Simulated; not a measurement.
# HfTi: one candidate of a structure search

The task: take a trial cell of HfTi to zero force and stress.

Method: DFT PBE, scalar-relativistic, plane waves, PAW.

### 1 The structure to begin with

Symmetry: Fm-3m, No. 225, cubic system. Conventional cell: a = 5.213 Å, b = 5.213 Å, c = 5.213 Å, α = 90.00°, β = 90.00°, γ = 90.00°. Hf (site symmetry m-3m) is surrounded by 6 Ti at 2.61 Å. Ti (site symmetry m-3m) has 6 Hf at 2.61 Å as nearest neighbours.

Structure file:

```cif
data_structure
_symmetry_space_group_name_H-M 'P 1'
_symmetry_Int_Tables_number 1
_cell_length_a 3.6862
_cell_length_b 3.6862
_cell_length_c 3.6862
_cell_angle_alpha 60.000
_cell_angle_beta 60.000
_cell_angle_gamma 60.000
_cell_volume 35.42
loop_
_atom_site_label
_atom_site_type_symbol
_atom_site_fract_x
_atom_site_fract_y
_atom_site_fract_z
_atom_site_occupancy
Hf1 Hf 0.50000 0.50000 0.50000 1
Ti1 Ti 0.00000 0.00000 0.00000 1
```

A structure generator made this guess: species swapped into a database cell of TbSb (Fm-3m, No. 225), with Hf on the Tb sites and Ti on the Sb sites. Lengths come from tabulated atomic sizes and are only a guess.

### 2 The guess as it stands, on a coarse mesh

input.yaml reads:

```yaml
crystal:
  lattice:
    - [0.0, 2.60657202, 2.60657202]
    - [2.60657202, 0.0, 2.60657202]
    - [2.60657202, 2.60657202, 0.0]
  atoms:
    - { symbol: Hf, position: [0.5, 0.5, 0.5] }
    - { symbol: Ti, position: [0.0, 0.0, 0.0] }
basis:
  ecutwfc: 420
kpoints:
  mp_grid: { grid: [6, 6, 6] }
hamiltonian:
  xc: pbe
scf:
  occupations: { method: gaussian, width: 0.1 }
  lower_state_search: "off"
output:
  forces: true
  stress: true
  eigenvalues: true
```

Run with:

```console
$ dft run input.yaml --threads 1 --pin off --max-ram 2560MiB --backend cpu --events-out ev --progress --plain --runs-dir out
```

The log of the run (excerpt; [...] marks lines left out):

```text
Warning: RAYON_NUM_THREADS=1 ignored (pool sized by the plan → 1); use --threads N
[...]
Pseudopotentials: kind: paw
Pseudopotential: Hf, paw, valence charge 26, recommended cutoff 420 eV (normal), Hf.paw
Pseudopotential: Ti, paw, valence charge 12, recommended cutoff 420 eV (normal), Ti.paw
Functional definition: PBE
[...]
Crystal: 2 atoms, lattice volume = 35.419 Å³
Basis set: ecut = 420 eV, 701 PW (Γ), exchange–correlation on 50×50×50 points (8 copies of the dense FFT grid, shifted against one another)
Bands: 23, of which v1, the nominal top of the filled ones, is band 19 counted from 1 (18 counted from 0)
Symmetry: 48 space group operations
Space group: Fm-3m (ITA 225), of the structure as read, at distance tolerance 3.3e-5 Å
k-points: 16 of 216
[...]
SCF iter   1: F=—  HF=-18218.652190 eV  |F-HF|=—  |Δ(HF+E_count)|=         —  Δρ=1.07e-2  dr2=5.03e-2  ethr=1.77e-3  ⟨swp⟩=3.9  Hψ=1293  notcnv=0
[...]
SCF iter   7: F=-18218.642879 eV  HF=-18218.642879 eV  |F-HF|=6.86e-9  |Δ(HF+E_count)|=   3.06e-7  Δρ=1.60e-5  dr2=5.53e-8  ethr=2.63e-10  ⟨swp⟩=3.1  Hψ=1601  notcnv=0
[...]
SCF converged after 7 iterations
Free energy (F): -18218.642879 eV
[...]
E sigma→0 (E₀):  -18218.634291 eV
Entropy (-TS):   -0.017177 eV (-8.588 meV/atom)
Fermi energy:    19.047795 eV
[...]
--- Forces (eV/Å), atoms counted from 1 ---
  atom   1  Hf     0.00000000     0.00000000     0.00000000
  atom   2  Ti    -0.00000000    -0.00000000    -0.00000000
[...]
--- Stress (GPa, compression-positive) ---
       21.604855      -0.000000       0.000000
       -0.000000      21.604855      -0.000000
        0.000000       0.000000      21.604855
  P = ⅓ Tr σ = 21.6049 GPa (216.049 kbar)
--- Band table (eV; the first three rows and the last of 16) ---
  k-point 0: bands = ["-42.1732", "-37.0067", "-13.4848", "-13.4848", "-13.4848", "-10.7668", "-10.7668", "-10.7668", "7.8328", "7.8529", "7.8529", "7.8529", "7.8661", "7.8661", "7.8661", "12.4134", "17.2278", "17.2278", "17.2278", "17.2327", "17.2327", "24.9650", "24.9650"]
[...]
```

Wall time 1 s (1 thread of Arm Neoverse V2, shared host); peak memory 0.29 GiB.

The probe gives pressure 21.6 GPa, largest force 0.00 eV/Å, gap on this mesh none (metal). A guess like this is first relaxed loosely on the coarse mesh.

### 3 A loose first relaxation

Changes to input.yaml since step 2:

```diff
@@ -21 +21,6 @@
   eigenvalues: true
+relax:
+  adjacent_minimum: "off"
+  f_tol: 0.04
+  max_steps: 70
+  cell: { stress_tol: 0.4 }
```

Run with:

```console
$ dft run input.yaml --threads 1 --pin off --max-ram 2560MiB --backend cpu --events-out ev --progress --plain --runs-dir out
```

The log of the run:

```text
Warning: RAYON_NUM_THREADS=1 ignored (pool sized by the plan → 1); use --threads N
Engine: dft, aarch64-unknown-linux-gnu
Pseudopotentials: kind: paw
Pseudopotential: Hf, paw, valence charge 26, recommended cutoff 420 eV (normal), Hf.paw
Pseudopotential: Ti, paw, valence charge 12, recommended cutoff 420 eV (normal), Ti.paw
Functional definition: PBE
  parameter kappa = 0.804
  parameter beta = 0.06672455060314922
  exchange = pbe_x(kappa = kappa, mu = beta*pi^2/3)
  correlation = pbe_c(beta = beta)
Crystal: 2 atoms, lattice volume = 35.419 Å³
Basis set: ecut = 420 eV, 701 PW (Γ), exchange–correlation on 50×50×50 points (8 copies of the dense FFT grid, shifted against one another)
Bands: 23, of which v1, the nominal top of the filled ones, is band 19 counted from 1 (18 counted from 0)
Symmetry: 48 space group operations
Space group: Fm-3m (ITA 225), of the structure as read, at distance tolerance 3.3e-5 Å
k-points: 16 of 216
Non-local potential: Hf, projectors of the file, l = 0: 3, l = 1: 2, l = 2: 2, l = 3: 3
Non-local potential: Ti, projectors of the file, l = 0: 3, l = 1: 2, l = 2: 3, l = 3: 1
PAW form: soft (Blöchl's): semilocal exchange-correlation on the pseudo side does not see the compensation charge
PAW one-centre angular grid: Hf, 590 points (default); XC on 64 Gauss nodes
PAW one-centre angular grid: Ti, 590 points (default); XC on 64 Gauss nodes
Initial density: superposition of atomic densities (neutral atoms: chi_scale 0, normalization atom), corrected by the library's trained network
Initial wavefunctions: pseudopotential atomic-orbital guess
Functional: x = pbe(κ = 0.804, μ = 0.2195149727645171), c = pbe(β = 0.06672455060314922)
SCF iter   1: F=—  HF=-18218.652190 eV  |F-HF|=—  |Δ(HF+E_count)|=         —  Δρ=1.07e-2  dr2=5.03e-2  ethr=1.77e-3  ⟨swp⟩=3.9  Hψ=1293  notcnv=0
preconditioner: auto → Kerker (q_TF=auto, 2.760 Å⁻¹)  [metal: Δε(μ)=0.093 eV  Ē_g=17.845 eV  σ=0.100 eV  W_gap=0.49  n_scr=14 (ndim 8)  ℏωp=36.4 eV  f_vac=0.000  D(μ)=3.42/eV (n_scr^D=58)]
SCF iter   2: F=—  HF=-18218.644434 eV  |F-HF|=—  |Δ(HF+E_count)|=   7.76e-3  Δρ=4.40e-3  dr2=4.87e-3  ethr=1.32e-4  ⟨swp⟩=2.0  Hψ=552  notcnv=0  defer=2
SCF iter   3: F=—  HF=-18218.643430 eV  |F-HF|=—  |Δ(HF+E_count)|=   1.00e-3  Δρ=2.67e-3  dr2=2.05e-3  ethr=1.28e-5  ⟨swp⟩=2.7  Hψ=616  notcnv=0  defer=2
SCF iter   4: F=—  HF=-18218.643246 eV  |F-HF|=—  |Δ(HF+E_count)|=   1.84e-4  Δρ=1.08e-3  dr2=4.70e-4  ethr=5.40e-6  ⟨swp⟩=2.0  Hψ=503  notcnv=0  defer=2
SCF iter   5: F=—  HF=-18218.642894 eV  |F-HF|=—  |Δ(HF+E_count)|=   3.52e-4  Δρ=3.34e-4  dr2=4.89e-5  ethr=1.24e-6  ⟨swp⟩=2.0  Hψ=603  notcnv=0  defer=2
SCF iter   6: F=—  HF=-18218.642879 eV  |F-HF|=—  |Δ(HF+E_count)|=   1.48e-5  Δρ=7.45e-5  dr2=1.51e-6  ethr=1.29e-7  ⟨swp⟩=2.0  Hψ=675  notcnv=0  defer=2
SCF iter   7: F=-18218.642879 eV  HF=-18218.642879 eV  |F-HF|=6.86e-9  |Δ(HF+E_count)|=   3.06e-7  Δρ=1.60e-5  dr2=5.53e-8  ethr=2.63e-10  ⟨swp⟩=3.1  Hψ=1601  notcnv=0
SCF 1 converged in 7 iterations: F = -18218.642879 eV  dr2 = 5.53e-8
relax step   1: F+E_penalty+E_count = -18218.64287916 eV  Δ(F+E_penalty+E_count) = +0.000e0 eV  max|allowed force component| = 6.245e-29 eV/Å  Δτ_max = 0.0000 Å  P = +21.605 GPa  Ω = 35.419 Å³  (7 SCF iters, dr2 threshold 1.00e-7 eV, accepted)
Crystal: 2 atoms, lattice volume = 40.856 Å³
Basis set: ecut = 420 eV, 821 PW (Γ), exchange–correlation on 50×50×50 points (8 copies of the dense FFT grid, shifted against one another)
Initial density: handed on by an earlier stage of this run
Initial wavefunctions: those handed on with the density
iter 1 solved again at ethr=1.97e-5 eV; its pass at ethr=3.10e-3 eV (dr2=7.50e-3 eV) is discarded
SCF iter   1: F=—  HF=-18219.060515 eV  |F-HF|=—  |Δ(HF+E_count)|=         —  Δρ=5.42e-3  dr2=7.72e-3  ethr=1.97e-5  ⟨swp⟩=2.0  Hψ=2331  notcnv=0
preconditioner: auto → Kerker (q_TF=auto, 2.696 Å⁻¹)  [metal: Δε(μ)=0.030 eV  Ē_g=17.904 eV  σ=0.100 eV  W_gap=0.17  n_scr=14 (ndim 8)  ℏωp=33.9 eV  f_vac=0.000  D(μ)=4.08/eV (n_scr^D=58)]
SCF iter   2: F=—  HF=-18219.060094 eV  |F-HF|=—  |Δ(HF+E_count)|=   4.21e-4  Δρ=2.68e-3  dr2=2.38e-3  ethr=1.97e-5  ⟨swp⟩=2.1  Hψ=609  notcnv=0
SCF iter   3: F=—  HF=-18219.060190 eV  |F-HF|=—  |Δ(HF+E_count)|=   9.59e-5  Δρ=1.11e-3  dr2=5.12e-4  ethr=6.26e-6  ⟨swp⟩=2.0  Hψ=629  notcnv=0
SCF iter   4: F=—  HF=-18219.059996 eV  |F-HF|=—  |Δ(HF+E_count)|=   1.93e-4  Δρ=5.62e-4  dr2=1.59e-4  ethr=1.35e-6  ⟨swp⟩=2.0  Hψ=674  notcnv=0
SCF iter   5: F=—  HF=-18219.059960 eV  |F-HF|=—  |Δ(HF+E_count)|=   3.67e-5  Δρ=9.96e-5  dr2=4.91e-6  ethr=4.18e-7  ⟨swp⟩=2.4  Hψ=531  notcnv=0
SCF iter   6: F=—  HF=-18219.059961 eV  |F-HF|=—  |Δ(HF+E_count)|=   1.01e-6  Δρ=3.89e-5  dr2=5.99e-7  ethr=1.29e-8  ⟨swp⟩=2.1  Hψ=680  notcnv=0
SCF iter   7: F=-18219.059960 eV  HF=-18219.059960 eV  |F-HF|=5.71e-8  |Δ(HF+E_count)|=   1.87e-7  Δρ=1.59e-5  dr2=9.22e-8  ethr=5.26e-10  ⟨swp⟩=6.8  Hψ=1933  notcnv=0
SCF 2 converged in 7 iterations: F = -18219.059960 eV  dr2 = 9.22e-8
relax step   2: F+E_penalty+E_count = -18219.05996033 eV  Δ(F+E_penalty+E_count) = -4.171e-1 eV  max|allowed force component| = 1.788e-29 eV/Å  Δτ_max = 0.0000 Å  P = +4.758 GPa  Ω = 40.856 Å³  energy of the carried Pulay correction = -1.467e-3 eV  (7 SCF iters, dr2 threshold 2.00e-7 eV, accepted)
Crystal: 2 atoms, lattice volume = 42.704 Å³
Basis set: ecut = 420 eV, 869 PW (Γ), exchange–correlation on 50×50×50 points (8 copies of the dense FFT grid, shifted against one another)
iter 1 solved again at ethr=6.40e-7 eV; its pass at ethr=3.10e-3 eV (dr2=2.43e-4 eV) is discarded
SCF iter   1: F=—  HF=-18219.090987 eV  |F-HF|=—  |Δ(HF+E_count)|=         —  Δρ=1.28e-3  dr2=3.01e-4  ethr=6.40e-7  ⟨swp⟩=2.5  Hψ=2473  notcnv=0
preconditioner: auto → Kerker (q_TF=auto, 2.676 Å⁻¹)  [metal: Δε(μ)=0.013 eV  Ē_g=17.806 eV  σ=0.100 eV  W_gap=0.08  n_scr=14 (ndim 8)  ℏωp=33.1 eV  f_vac=0.000  D(μ)=4.09/eV (n_scr^D=58)]
SCF iter   2: F=—  HF=-18219.090979 eV  |F-HF|=—  |Δ(HF+E_count)|=   7.75e-6  Δρ=6.34e-4  dr2=9.68e-5  ethr=6.40e-7  ⟨swp⟩=2.0  Hψ=608  notcnv=0
SCF iter   3: F=—  HF=-18219.091019 eV  |F-HF|=—  |Δ(HF+E_count)|=   4.04e-5  Δρ=2.25e-4  dr2=1.99e-5  ethr=2.55e-7  ⟨swp⟩=2.0  Hψ=673  notcnv=0
SCF iter   4: F=—  HF=-18219.091011 eV  |F-HF|=—  |Δ(HF+E_count)|=   8.10e-6  Δρ=1.21e-4  dr2=7.61e-6  ethr=5.24e-8  ⟨swp⟩=2.1  Hψ=631  notcnv=0
SCF iter   5: F=—  HF=-18219.091009 eV  |F-HF|=—  |Δ(HF+E_count)|=   2.37e-6  Δρ=2.42e-5  dr2=3.97e-7  ethr=2.00e-8  ⟨swp⟩=2.8  Hψ=643  notcnv=0
SCF iter   6: F=-18219.091009 eV  HF=-18219.091009 eV  |F-HF|=2.80e-8  |Δ(HF+E_count)|=   2.72e-8  Δρ=8.32e-6  dr2=2.59e-8  ethr=5.26e-10  ⟨swp⟩=5.9  Hψ=1749  notcnv=0
SCF 3 converged in 6 iterations: F = -18219.091009 eV  dr2 = 2.59e-8
relax step   3: F+E_penalty+E_count = -18219.09100884 eV  Δ(F+E_penalty+E_count) = -3.105e-2 eV  max|allowed force component| = 3.402e-29 eV/Å  Δτ_max = 0.0000 Å  P = +0.810 GPa  Ω = 42.704 Å³  energy of the carried Pulay correction = -1.920e-3 eV  (6 SCF iters, dr2 threshold 2.00e-7 eV, accepted)
Crystal: 2 atoms, lattice volume = 43.104 Å³
iter 1 solved again at ethr=3.63e-8 eV; its pass at ethr=3.10e-3 eV (dr2=1.38e-5 eV) is discarded
SCF iter   1: F=—  HF=-18219.091946 eV  |F-HF|=—  |Δ(HF+E_count)|=         —  Δρ=2.72e-4  dr2=1.58e-5  ethr=3.63e-8  ⟨swp⟩=3.0  Hψ=2272  notcnv=0
preconditioner: auto → Kerker (q_TF=auto, 2.672 Å⁻¹)  [metal: Δε(μ)=0.009 eV  Ē_g=17.791 eV  σ=0.100 eV  W_gap=0.05  n_scr=14 (ndim 8)  ℏωp=33.0 eV  f_vac=0.000  D(μ)=4.06/eV (n_scr^D=58)]
SCF iter   2: F=—  HF=-18219.091964 eV  |F-HF|=—  |Δ(HF+E_count)|=   1.75e-5  Δρ=1.38e-4  dr2=4.81e-6  ethr=3.63e-8  ⟨swp⟩=2.4  Hψ=660  notcnv=0
SCF iter   3: F=—  HF=-18219.091965 eV  |F-HF|=—  |Δ(HF+E_count)|=   7.08e-7  Δρ=3.69e-5  dr2=5.71e-7  ethr=1.27e-8  ⟨swp⟩=2.0  Hψ=677  notcnv=0
SCF iter   4: F=—  HF=-18219.091964 eV  |F-HF|=—  |Δ(HF+E_count)|=   4.15e-7  Δρ=2.40e-5  dr2=3.11e-7  ethr=1.50e-9  ⟨swp⟩=2.4  Hψ=718  notcnv=0
iter 5 did not close the SCF: its close was put off for the readings that it lacked (scf_convergence_deferred on its scf_iter line)
SCF iter   5: F=-18219.091964 eV  HF=-18219.091964 eV  |F-HF|=1.72e-8  |Δ(HF+E_count)|=   9.32e-8  Δρ=5.37e-6  dr2=2.01e-8  ethr=8.19e-10  ⟨swp⟩=2.0  Hψ=431  notcnv=0
SCF iter   6: F=-18219.091964 eV  HF=-18219.091964 eV  |F-HF|=1.59e-9  |Δ(HF+E_count)|=   3.27e-9  Δρ=1.90e-6  dr2=1.29e-9  ethr=5.29e-11  ⟨swp⟩=2.9  Hψ=1518  notcnv=0
SCF 4 converged in 6 iterations: F = -18219.091964 eV  dr2 = 1.29e-9
relax step   4: F+E_penalty+E_count = -18219.09196421 eV  Δ(F+E_penalty+E_count) = -9.554e-4 eV  max|allowed force component| = 2.689e-29 eV/Å  Δτ_max = 0.0000 Å  P = +0.036 GPa  Ω = 43.104 Å³  energy of the carried Pulay correction = -2.015e-3 eV  (6 SCF iters, dr2 threshold 2.00e-7 eV, accepted)
Basis set: ecut = 420 eV, 869 PW (Γ), exchange–correlation on 54×54×54 points (8 copies of the dense FFT grid, shifted against one another)
Initial wavefunctions: pseudopotential atomic-orbital guess (no wavefunctions were taken with the density)
iter 1 solved again at ethr=2.34e-8 eV; its pass at ethr=3.10e-3 eV (dr2=8.89e-6 eV) is discarded
SCF iter   1: F=—  HF=-18219.095013 eV  |F-HF|=—  |Δ(HF+E_count)|=         —  Δρ=4.62e-4  dr2=5.80e-6  ethr=2.34e-8  ⟨swp⟩=3.0  Hψ=2368  notcnv=0
preconditioner: auto → Kerker (q_TF=auto, 2.672 Å⁻¹)  [metal: Δε(μ)=0.009 eV  Ē_g=17.788 eV  σ=0.100 eV  W_gap=0.05  n_scr=14 (ndim 8)  ℏωp=33.0 eV  f_vac=0.000  D(μ)=4.06/eV (n_scr^D=58)]
SCF iter   2: F=—  HF=-18219.095143 eV  |F-HF|=—  |Δ(HF+E_count)|=   1.31e-4  Δρ=2.45e-4  dr2=2.58e-6  ethr=1.53e-8  ⟨swp⟩=2.0  Hψ=664  notcnv=0
SCF iter   3: F=—  HF=-18219.095182 eV  |F-HF|=—  |Δ(HF+E_count)|=   3.88e-5  Δρ=4.32e-5  dr2=2.80e-7  ethr=6.79e-9  ⟨swp⟩=2.0  Hψ=680  notcnv=0
SCF iter   4: F=—  HF=-18219.095182 eV  |F-HF|=—  |Δ(HF+E_count)|=   5.45e-7  Δρ=1.19e-5  dr2=5.60e-8  ethr=7.36e-10  ⟨swp⟩=2.1  Hψ=683  notcnv=0
SCF iter   5: F=—  HF=-18219.095182 eV  |F-HF|=—  |Δ(HF+E_count)|=   2.97e-9  Δρ=4.36e-6  dr2=1.09e-8  ethr=1.47e-10  ⟨swp⟩=2.0  Hψ=680  notcnv=0
SCF iter   6: F=-18219.095182 eV  HF=-18219.095182 eV  |F-HF|=9.09e-11  |Δ(HF+E_count)|=   1.99e-9  Δρ=8.53e-7  dr2=2.60e-10  ethr=3.37e-12  ⟨swp⟩=2.8  Hψ=1487  notcnv=0
SCF 5 converged in 6 iterations: F = -18219.095182 eV  dr2 = 2.60e-10
relax step   5: F+E_penalty+E_count = -18219.09518250 eV  Δ(F+E_penalty+E_count) = -3.218e-3 eV  max|allowed force component| = 2.570e-29 eV/Å  Δτ_max = 0.0000 Å  P = +0.181 GPa  Ω = 43.104 Å³  stress off target by 1.81e-1 GPa  SCF on the basis re-selected at this cell (its energy is not comparable with the rows above)  (6 SCF iters)
basis re-selected at this cell: Δ(F+E_penalty+E_count) = -3.218e-3 eV, ΔP = +0.145 GPa vs the last step (what re-selecting the basis moved, of the pressure what is left beyond the Pulay correction that the steps carried, after the strain that the cell walked since its last selection, with what the two solves' SCF thresholds leave and, on support functions, any second-order correction that the steps lacked; it is no measure of the basis error at this ecutwfc). The dense FFT grid was sized anew with the basis: this SCF ran on 27×27×27 points, the steps before it on 25×25×25, so part of this shift can come from that change (see relax.cell in the input reference). This SCF's stress stands 1.81e-1 GPa from its target on what of the cell is left free (relax.cell.stress_tol is 4.00e-1 GPa) and its largest allowed force component is 2.57e-29 eV/Å (relax.f_tol is 4.00e-2 eV/Å): within both
SCF converged after 6 iterations
Free energy (F): -18219.095182 eV
Harris-Foulkes:  -18219.095182 eV  (|F-HF|=9.09e-11)
Internal energy: -18219.074901 eV  (E = F + TS)
E sigma→0 (E₀):  -18219.085042 eV
Entropy (-TS):   -0.020281 eV (-10.141 meV/atom)
Fermi energy:    15.264975 eV
--- Per-component energies (eV) ---
  E_band       = -209.732198
  E_kinetic    = 699.823292
  E_local      = -6599.358660  (includes V_loc(G=0)·N_el)
  E_nonlocal   = -1234.150794
  E_hartree    = 3031.584465
  E_xc         = -397.184726
  E_vxc        = -387.624280  (∫ρ·V_xc dr)
  E_paw        = -7976.818487  (= ΣΔE_a)
  E_vpaw       = 1248.408478  (= ΣTr[D̂ρ^β])
  E_aug_tail   = 0.000119  (compensation charges beyond the density's cutoff)
  E_ewald      = -5742.970111
  E_smearing   = -0.020281  (= −TS)
  E_closure    = -0.000000  (closes the sum)
  Σ components = -18219.095182   (vs F -18219.095182, Δ=0.00e0)
--- Forces (eV/Å), atoms counted from 1 ---
  atom   1  Hf     0.00000000    -0.00000000     0.00000000
  atom   2  Ti     0.00000000    -0.00000000    -0.00000000
  max |Σ_I F_I| component: 4.96e-29 eV/Å
--- Stress (GPa, compression-positive) ---
        0.181388      -0.000000       0.000000
       -0.000000       0.181388      -0.000000
        0.000000      -0.000000       0.181388
  P = ⅓ Tr σ = 0.1814 GPa (1.814 kbar)
--- Band table (eV; the first three rows and the last of 16) ---
  k-point 0: bands = ["-46.3541", "-41.1789", "-17.5257", "-17.5257", "-17.5257", "-14.9767", "-14.9767", "-14.9767", "3.6396", "3.6610", "3.6610", "3.6610", "3.6635", "3.6635", "3.6635", "9.0728", "13.9145", "13.9145", "14.0321", "14.0321", "14.0321", "20.0665", "20.0665"]
  k-point 1: bands = ["-46.3529", "-41.1794", "-17.5243", "-17.5191", "-17.5191", "-15.0093", "-14.9928", "-14.9928", "3.6415", "3.6597", "3.6597", "3.6597", "3.6613", "3.6613", "3.6637", "9.6137", "13.9075", "14.1972", "14.1972", "14.3772", "14.3772", "19.4303", "19.6688"]
  k-point 2: bands = ["-46.3505", "-41.1803", "-17.5213", "-17.5058", "-17.5058", "-15.0738", "-15.0250", "-15.0250", "3.6449", "3.6531", "3.6531", "3.6577", "3.6612", "3.6612", "3.6640", "11.0448", "13.6781", "14.9973", "14.9973", "15.2922", "15.2922", "18.2044", "18.2044"]
  k-point 15: bands = ["-46.3484", "-41.1797", "-17.5981", "-17.5737", "-17.5191", "-15.0386", "-14.9878", "-14.9832", "3.6506", "3.6515", "3.6537", "3.6550", "3.6621", "3.6630", "3.6642", "12.9937", "13.4328", "14.2270", "14.4997", "15.3038", "17.1853", "17.5538", "17.7325"]
--- Relaxed structure (4 steps of the walk, 4 accepted, 1 SCFs on fresh bases) ---
  F+E_penalty+E_count = -18219.09518250 eV   max|allowed force component| = 2.570e-29 eV/Å   (the final SCF, on the basis selected at the relaxed cell)
  cell:  # Å, volume = 43.1044 Å³
    - [1.1273510622781494e-33, 2.7828971775603977, 2.7828971775603977]
    - [2.7828971775603977, -4.4266044535780436e-34, 2.7828971775603977]
    - [2.7828971775603977, 2.7828971775603977, 4.936141656867603e-34]
  atoms:
    - { symbol: Hf, position: [0.5, 0.5, 0.5] }
    - { symbol: Ti, position: [4.310102025218143e-35, -2.9247120885411176e-35, -4.46403424040479e-35] }
```

Run time: 5.2 s. Hardware: 1 thread of Arm Neoverse V2, shared host; peak memory 0.32 GiB.

Relaxation path:

```
step  energy from step 1 (eV/cell)  largest force component (eV/Å)  pressure (GPa)  volume (Å³)
   1                        0.0000                          0.0000           21.60        35.42
   2                       -0.4171                          0.0000            4.76        40.86
   3                       -0.4481                          0.0000            0.81        42.70
   4                       -0.4491                          0.0000            0.04        43.10
   5                       -0.4523                          0.0000            0.18        43.10
```

Step 1 is the start. Step 5 repeats the geometry before it on a plane-wave basis chosen anew for that cell, so its energy need not be comparable with the rows above.

Lengths and angles in the start's conventional setting:

|  | before | after | change |
| --- | --- | --- | --- |
| a (Å) | 5.213 | 5.566 | +6.8 % |
| b (Å) | 5.213 | 5.566 | +6.8 % |
| c (Å) | 5.213 | 5.566 | +6.8 % |
| volume (Å³/atom) | 17.71 | 21.55 | +21.7 % |
| shortest distance (Å) | 2.607 | 2.783 | +6.8 % |
| space group (0.01 Å) | Fm-3m | Fm-3m | same |

Forces and stress were held to the start's 48 operations: a distortion of lower symmetry was not tested.

### 4 Spin check on a coarse mesh

input.yaml reads:

```yaml
crystal:
  lattice:
    - [0.0, 2.7828971776, 2.7828971776]
    - [2.7828971776, 0.0, 2.7828971776]
    - [2.7828971776, 2.7828971776, 0.0]
  atoms:
    - { symbol: Hf, position: [0.5, 0.5, 0.5] }
    - { symbol: Ti, position: [0.0, 0.0, 0.0], spin: 1.0 }
basis:
  ecutwfc: 420
kpoints:
  mp_grid: { grid: [6, 6, 6] }
hamiltonian:
  xc: pbe
scf:
  occupations: { method: gaussian, width: 0.1 }
  lower_state_search: "off"
output:
  forces: true
  stress: true
  eigenvalues: true
  populations: true
magnetization:
  spin_polarized: true
```

Run with:

```console
$ dft run input.yaml --threads 1 --pin off --max-ram 2560MiB --backend cpu --events-out ev --progress --plain --runs-dir out
```

The log of the run (excerpt; [...] marks lines left out):

```text
[...]
SCF converged after 20 iterations
Magnetization: -0.0000 μB (19.0000 up, 19.0000 down)
Absolute magnetization: 0.0000 μB (∫|ρ↑−ρ↓|, with the PAW one-centre terms)
Spin contamination: 0.0000 ħ² per cell (⟨S²⟩ above its minimum at these occupations)
Per-site moments (μB) at R_I (Å): [(-3.63240439632182e-6, 1.1479450857600002), (-1.5138608968987922e-5, 1.1479450857600002)]
Free energy (F): -18219.095182 eV
[...]
E sigma→0 (E₀):  -18219.085042 eV
Entropy (-TS):   -0.020281 eV (-10.141 meV/atom)
Fermi energy:    15.264973 eV
[...]
--- Forces (eV/Å), atoms counted from 1 ---
  atom   1  Hf     0.00000000    -0.00000000     0.00000000
  atom   2  Ti    -0.00000000     0.00000000     0.00000000
[...]
--- Stress (GPa, compression-positive) ---
        0.181367      -0.000000       0.000000
       -0.000000       0.181367      -0.000000
        0.000000       0.000000       0.181367
  P = ⅓ Tr σ = 0.1814 GPa (1.814 kbar)
--- Band table (eV; the first three rows and the last of 32) ---
  k-point 0 ↑: bands = ["-46.3541", "-41.1789", "-17.5257", "-17.5257", "-17.5257", "-14.9767", "-14.9767", "-14.9767", "3.6396", "3.6610", "3.6610", "3.6610", "3.6635", "3.6635", "3.6635", "9.0728", "13.9145", "13.9145", "14.0321", "14.0321", "14.0321", "20.0665", "20.0665", "20.0665"]
[...]
--- Löwdin populations: 2 sites ---
  site symbol       q [e]    m [muB]
     0     Hf     26.0923    -0.0000
     1     Ti     11.7081    -0.0000
  spilling = 0.005254 (of n_electrons = 38.000000)
```

Wall time 4.2 s (1 thread of Arm Neoverse V2, shared host); peak memory 0.32 GiB.

By site:

| atom | Löwdin electrons |
| --- | --- |
| Hf1 | 26.09 |
| Ti2 | 11.71 |

The Löwdin counts miss 0.20 of the 38 electrons, which the atomic orbitals do not span, so they are no charges.

The same cell is solved with trial moments on Ti. The largest site moment that stays is 0.00 μB and the cell's total 0.00 μB. The workflow keeps spin only above 0.25 μB on a site, so the next run goes without spin.

(Part 1 of 2 ends here.)
